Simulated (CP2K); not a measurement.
# CH5Al2NOS (SMILES [H]/N=C/[O][Al]([AlH2])[SH]) at PM6, part 2 of 2

CP2K 2026.2.

**3. The doublet anion**

Contents of molecule.xyz:

```xyz
11

N      0.938100    -0.738800     1.762000
C      0.172700    -1.679300     1.303300
O     -0.541200    -1.586900     0.076000
Al    -0.451900    -0.101400    -1.067800
Al     0.729300     1.974000    -0.566600
S     -1.725700    -0.201200    -2.985600
H      1.423300    -0.770600     2.663400
H      0.142800    -2.573200     1.873200
H      1.585800     2.113300     0.837400
H      0.675500     3.211100    -1.544300
H     -2.883300     0.295900    -2.330300
```

Contents of job.inp:

```
&GLOBAL
   PROJECT_NAME job
   RUN_TYPE ENERGY_FORCE
   PRINT_LEVEL MEDIUM
&END GLOBAL

&FORCE_EVAL
   METHOD Quickstep
   &DFT
      CHARGE -1
      MULTIPLICITY 2
      SPIN_POLARIZED T
      &QS
         METHOD PM6
         EPS_DEFAULT 1.0E-10
         &SE
            &COULOMB
               CUTOFF [angstrom] 50
               RC_RANGE [angstrom] 0
            &END COULOMB
            &EXCHANGE
               CUTOFF [angstrom] 50
               RC_RANGE [angstrom] 0
            &END EXCHANGE
         &END SE
      &END QS
      &POISSON
         PERIODIC NONE
         POISSON_SOLVER ANALYTIC
      &END POISSON
      &SCF
         SCF_GUESS ATOMIC
         EPS_SCF 1.0E-06
         MAX_SCF 50
         &OT ON
            MINIMIZER DIIS
            PRECONDITIONER FULL_ALL
         &END OT
         &OUTER_SCF
            EPS_SCF 1.0E-06
            MAX_SCF 10
         &END OUTER_SCF
      &END SCF
      &PRINT
         &MOMENTS
            PERIODIC F
            REFERENCE COM
            MAX_MOMENT 1
         &END MOMENTS
         &MO_CUBES
            NLUMO 5
            NHOMO -1
            WRITE_CUBE F
         &END MO_CUBES
         &HIRSHFELD OFF
         &END HIRSHFELD
      &END PRINT
   &END DFT
   &SUBSYS
      &CELL
         ABC [angstrom] 12.5 13.8 13.6
         PERIODIC NONE
      &END CELL
      &TOPOLOGY
         COORD_FILE_NAME molecule.xyz
         COORD_FILE_FORMAT XYZ
         &CENTER_COORDINATES
         &END CENTER_COORDINATES
      &END TOPOLOGY
   &END SUBSYS
   &PRINT
      &FORCES ON
      &END FORCES
   &END PRINT
&END FORCE_EVAL
```

Launch:

```sh
OMP_NUM_THREADS=1 cp2k.psmp job.inp > job.out
```

The program printed:

```text
CP2K| version string:                                       CP2K version 2026.2
 CP2K| Input file name                                                   job.inp

 GLOBAL| Basis set file name                                           BASIS_SET
 GLOBAL| Potential file name                                           POTENTIAL
 GLOBAL| Coordinate file name                                       molecule.xyz
 GLOBAL| Method name                                                        CP2K
 GLOBAL| Project name                                                        job
 GLOBAL| Run type                                                   ENERGY_FORCE
 GLOBAL| FFT library                                                       FFTW3
 GLOBAL| Diagonalization library                                       ScaLAPACK
 GLOBAL| Global print level                                               MEDIUM
 GLOBAL| Total number of message passing processes                             1
 GLOBAL| Number of threads for this process                                    1
 GLOBAL| CPU model name                                 Intel(R) Xeon(R) 6975P-C

 CELL| Volume [angstrom^3]:                                          2346.000000
 CELL| Vector a [angstrom]:      12.500     0.000     0.000   |a| =    12.500000
 CELL| Vector b [angstrom]:       0.000    13.800     0.000   |b| =    13.800000
 CELL| Vector c [angstrom]:       0.000     0.000    13.600   |c| =    13.600000
 CELL| Angle (b,c), alpha [degree]:                                    90.000000
 CELL| Angle (a,c), beta  [degree]:                                    90.000000
 CELL| Angle (a,b), gamma [degree]:                                    90.000000
 CELL| Numerically orthorhombic:                                             YES
 CELL| Periodicity                                                          NONE

 GENERATE|  Preliminary Number of Bonds generated:                             0
 GENERATE|  Achieved consistency in connectivity generation.

                                   2008 - 2015

 SEMIEMPIRICAL|                             Coulomb Integral cutoff/taper values
 SEMIEMPIRICAL| Cutoff [a.u.]                                             94.486
 SEMIEMPIRICAL| Taper  [a.u.]                                             94.486
 SEMIEMPIRICAL| Range  [a.u.]                                              0.000

 SEMIEMPIRICAL|                            Exchange Integral cutoff/taper values
 SEMIEMPIRICAL| Cutoff [a.u.]                                             94.486
 SEMIEMPIRICAL| Taper  [a.u.]                                             94.486
 SEMIEMPIRICAL| Range  [a.u.]                                              0.000

 ATOMIC KIND INFORMATION

  1. Atomic kind: N                                     Number of atoms:       1

     Orbital Basis Set                                           Nitrogen_STO-6G

       Number of orbital shell sets:                                           2
       Number of orbital shells:                                               2
       Number of primitive Cartesian functions:                               12
       Number of Cartesian basis functions:                                    4
       Number of spherical basis functions:                                    4
       Norm type:                                                              2

     AE Potential information for                                       Nitrogen
       Gaussian exponent of the core charge distribution:               3.555556
       Electronic configuration (s p d ...):                       2   3   0   0

  2. Atomic kind: C                                     Number of atoms:       1

     Orbital Basis Set                                             Carbon_STO-6G

       Number of orbital shell sets:                                           2
       Number of orbital shells:                                               2
       Number of primitive Cartesian functions:                               12
       Number of Cartesian basis functions:                                    4
       Number of spherical basis functions:                                    4
       Norm type:                                                              2

     AE Potential information for                                         Carbon
       Gaussian exponent of the core charge distribution:               3.373250
       Electronic configuration (s p d ...):                       2   2   0   0

  3. Atomic kind: O                                     Number of atoms:       1

     Orbital Basis Set                                             Oxygen_STO-6G

       Number of orbital shell sets:                                           2
       Number of orbital shells:                                               2
       Number of primitive Cartesian functions:                               12
       Number of Cartesian basis functions:                                    4
       Number of spherical basis functions:                                    4
       Norm type:                                                              2

     AE Potential information for                                         Oxygen
       Gaussian exponent of the core charge distribution:               3.753049
       Electronic configuration (s p d ...):                       2   4   0   0

  4. Atomic kind: Al                                    Number of atoms:       2

     Orbital Basis Set                                          Aluminium_STO-6G

[... 128 lines left out ...]
  Step     Update method      Time    Convergence         Total energy    Change
[... 14 lines left out ...]
  Total energy [eV]:                                         -935.59987770480154
[... 2 lines left out ...]
  Heat of formation [kcal/mol]:                                40.25828413951501
[... 1 line left out ...]
  outer SCF iter =    1 RMS gradient =   0.28E-03 energy =        -34.3826643524

  ----------------------------------- OT ---------------------------------------
  Minimizer      : DIIS                : direct inversion
                                         in the iterative subspace
                                         using   7 DIIS vectors
                                         safer DIIS on
  Preconditioner : FULL_ALL            : diagonalization, state selective
  Precond_solver : DEFAULT
  stepsize       :    0.15000000                  energy_gap     :    0.08000000
  eps_taylor     :   0.10000E-15                  max_taylor     :             4
  ----------------------------------- OT ---------------------------------------

  Step     Update method      Time    Convergence         Total energy    Change
  ------------------------------------------------------------------------------
     1 OT DIIS     0.15E+00    0.0     0.00071847       -34.3827038956 -3.95E-05
     2 OT DIIS     0.15E+00    0.0     0.00058856       -34.3828059367 -1.02E-04
     3 OT DIIS     0.15E+00    0.0     0.00027353       -34.3830177936 -2.12E-04
[... 46 lines of this table left out ...]
    50 OT DIIS     0.15E+00    0.0     0.00000153       -34.3849120654 -3.90E-09

  Leaving inner SCF loop after reaching    50 steps.

  Core-core repulsion energy [eV]:                           2007.43299483804049
  Core Hamiltonian energy [eV]:                             -1531.46842813763897
  Two-electron integral energy [eV]:                        -2823.25121557176544
  Electronic energy [eV]:                                   -2943.09403592352146

  Total energy [eV]:                                         -935.66104108548120

  Atomic reference energy [eV]:                               937.34564199641011
  Heat of formation [kcal/mol]:                                38.84782296204170

  outer SCF iter =    2 RMS gradient =   0.15E-05 energy =        -34.3849120654

  ----------------------------------- OT ---------------------------------------
  Minimizer      : DIIS                : direct inversion
                                         in the iterative subspace
                                         using   7 DIIS vectors
                                         safer DIIS on
  Preconditioner : FULL_ALL            : diagonalization, state selective
  Precond_solver : DEFAULT
  stepsize       :    0.15000000                  energy_gap     :    0.08000000
  eps_taylor     :   0.10000E-15                  max_taylor     :             4
  ----------------------------------- OT ---------------------------------------

  Step     Update method      Time    Convergence         Total energy    Change
  ------------------------------------------------------------------------------
     1 OT DIIS     0.15E+00    0.0     0.00000085       -34.3849120706 -5.21E-09

  *** SCF run converged in     1 steps ***

  Core-core repulsion energy [eV]:                           2007.43299483804049
  Core Hamiltonian energy [eV]:                             -1531.46713090366507
  Two-electron integral energy [eV]:                        -2823.25381032306950
  Electronic energy [eV]:                                   -2943.09403606520027

  Total energy [eV]:                                         -935.66104122715944

  Atomic reference energy [eV]:                               937.34564199641011
  Heat of formation [kcal/mol]:                                38.84781969486341

  outer SCF iter =    3 RMS gradient =   0.85E-06 energy =        -34.3849120706
  outer SCF loop converged in   3 iterations or  101 steps

 POPULATION ANALYSIS

 # Atom  Element  Kind  Atomic population (alpha,beta)   Net charge  Spin moment
      1     N        1           2.832765     2.805886    -0.638652     0.026879
      2     C        2           1.821512     1.822686     0.355802    -0.001174
      3     O        3           3.294598     3.256312    -0.550909     0.038286
[... 7 lines of this table left out ...]
     11     H        6           0.413771     0.395544     0.190685     0.018227
 # Total charge and spin        17.000000    16.000000    -1.000000

 SE_DIPOLE| Dipole type                                             non-periodic
 SE_DIPOLE| Moment [a.u.]           0.08316148       0.62880349      -1.56811165
 SE_DIPOLE| Moment [Debye]          0.21137537       1.59825890      -3.98574188
 SE_DIPOLE| Derivative [a.u.]       0.00000000       0.00000000       0.00000000

 *** WARNING in qs_scf_post_se.F:140 :: Printing of MO cube files not ***
 *** implemented for Semi-Empirical method.                           ***

 ENERGY| Total FORCE_EVAL ( QS ) energy [hartree]            -34.384912070755924

 FORCES| Atomic forces [hartree/bohr]
 FORCES|   Atom     x               y               z               |f|
 FORCES|      1  1.44440884E-03  2.53486800E-02 -6.90754841E-03   2.63126608E-02
 FORCES|      2 -9.27784761E-03  3.37309004E-02 -4.57428282E-02   5.75869640E-02
 FORCES|      3  2.39097174E-02 -2.73275790E-03  5.53904365E-02   6.03924085E-02
[... 8 lines of this table left out ...]
 FORCES| Sum    -2.04697370E-16  1.59594560E-16  3.29597460E-16
 FORCES| Total atomic force                                       4.19530598E-16

 MEMORY| Estimated peak process memory [MiB]                                 190

 -------------------------------------------------------------------------------
 ----                             MULTIGRID INFO                            ----
 -------------------------------------------------------------------------------
 total grid count     :          6162              cutoff [a.u.]            1.00

 -------------------------------------------------------------------------------
 -                                                                             -
 -                                T I M I N G                                  -
 -                                                                             -
 -------------------------------------------------------------------------------
 SUBROUTINE                       CALLS  ASD         SELF TIME        TOTAL TIME
                                MAXIMUM       AVERAGE  MAXIMUM  AVERAGE  MAXIMUM
 CP2K                                 1  1.0    0.003    0.003    1.195    1.195
 qs_forces                            1  2.0    0.000    0.000    1.186    1.186
 qs_energies                          1  3.0    0.000    0.000    1.181    1.181
 scf_env_do_scf                       1  4.0    0.000    0.000    1.177    1.177
 scf_env_do_scf_inner_loop          101  5.0    0.006    0.006    1.150    1.150
 qs_scf_new_mos                     101  6.0    0.001    0.001    1.027    1.027
 qs_scf_loop_do_ot                  101  7.0    0.001    0.001    1.026    1.026
 ot_scf_mini                        101  8.0    0.001    0.001    0.982    0.982
 dbcsr_multiply_generic            4649 11.3    0.052    0.052    0.872    0.872
 ot_mini                            101  9.0    0.001    0.001    0.665    0.665
 qs_ot_get_derivative               202 10.0    0.001    0.001    0.522    0.522
 make_m2s                          9298 12.3    0.028    0.028    0.444    0.444
 make_images                       9298 13.3    0.062    0.062    0.275    0.275
 qs_ot_get_derivative_diag          142 11.0    0.001    0.001    0.267    0.267
 qs_ot_get_p                        208  8.9    0.001    0.001    0.240    0.240
 -------------------------------------------------------------------------------

 -------------------------------------------------------------------------------
```

Wall time 2.1 s (1 thread of Intel Xeon 6975P-C (Granite Rapids), shared host); peak memory 0.19 GiB.

**4. Outcome**

The summary covers parts 1 to 2.

Level: PM6.

```
                                                    quantity          value
                             singlet CH5Al2NOS: total energy   -34.35908 Eh
                            singlet CH5Al2NOS: dipole moment         2.86 D
                              singlet CH5Al2NOS: HOMO energy       -9.02 eV
singlet CH5Al2NOS: heat of formation at this unrelaxed shape  55.1 kcal/mol
                 singlet CH5Al2NOS: largest force on an atom     2.674 eV/Å
                                 doublet anion: total energy   -34.38491 Eh
    doublet anion: heat of formation at this unrelaxed shape  38.8 kcal/mol
                     doublet anion: largest force on an atom     3.570 eV/Å
           vertical electron affinity (to the doublet anion)       0.703 eV
```

**Reading.** At fixed nuclei the extra electron is bound by 0.70 eV (67.8 kJ/mol). The largest force (singlet CH5Al2NOS) is 2.67 eV/Å: the shape isn't a stationary point for this species at this level. A minimal valence basis can't be trusted even for the sign of an electron affinity.
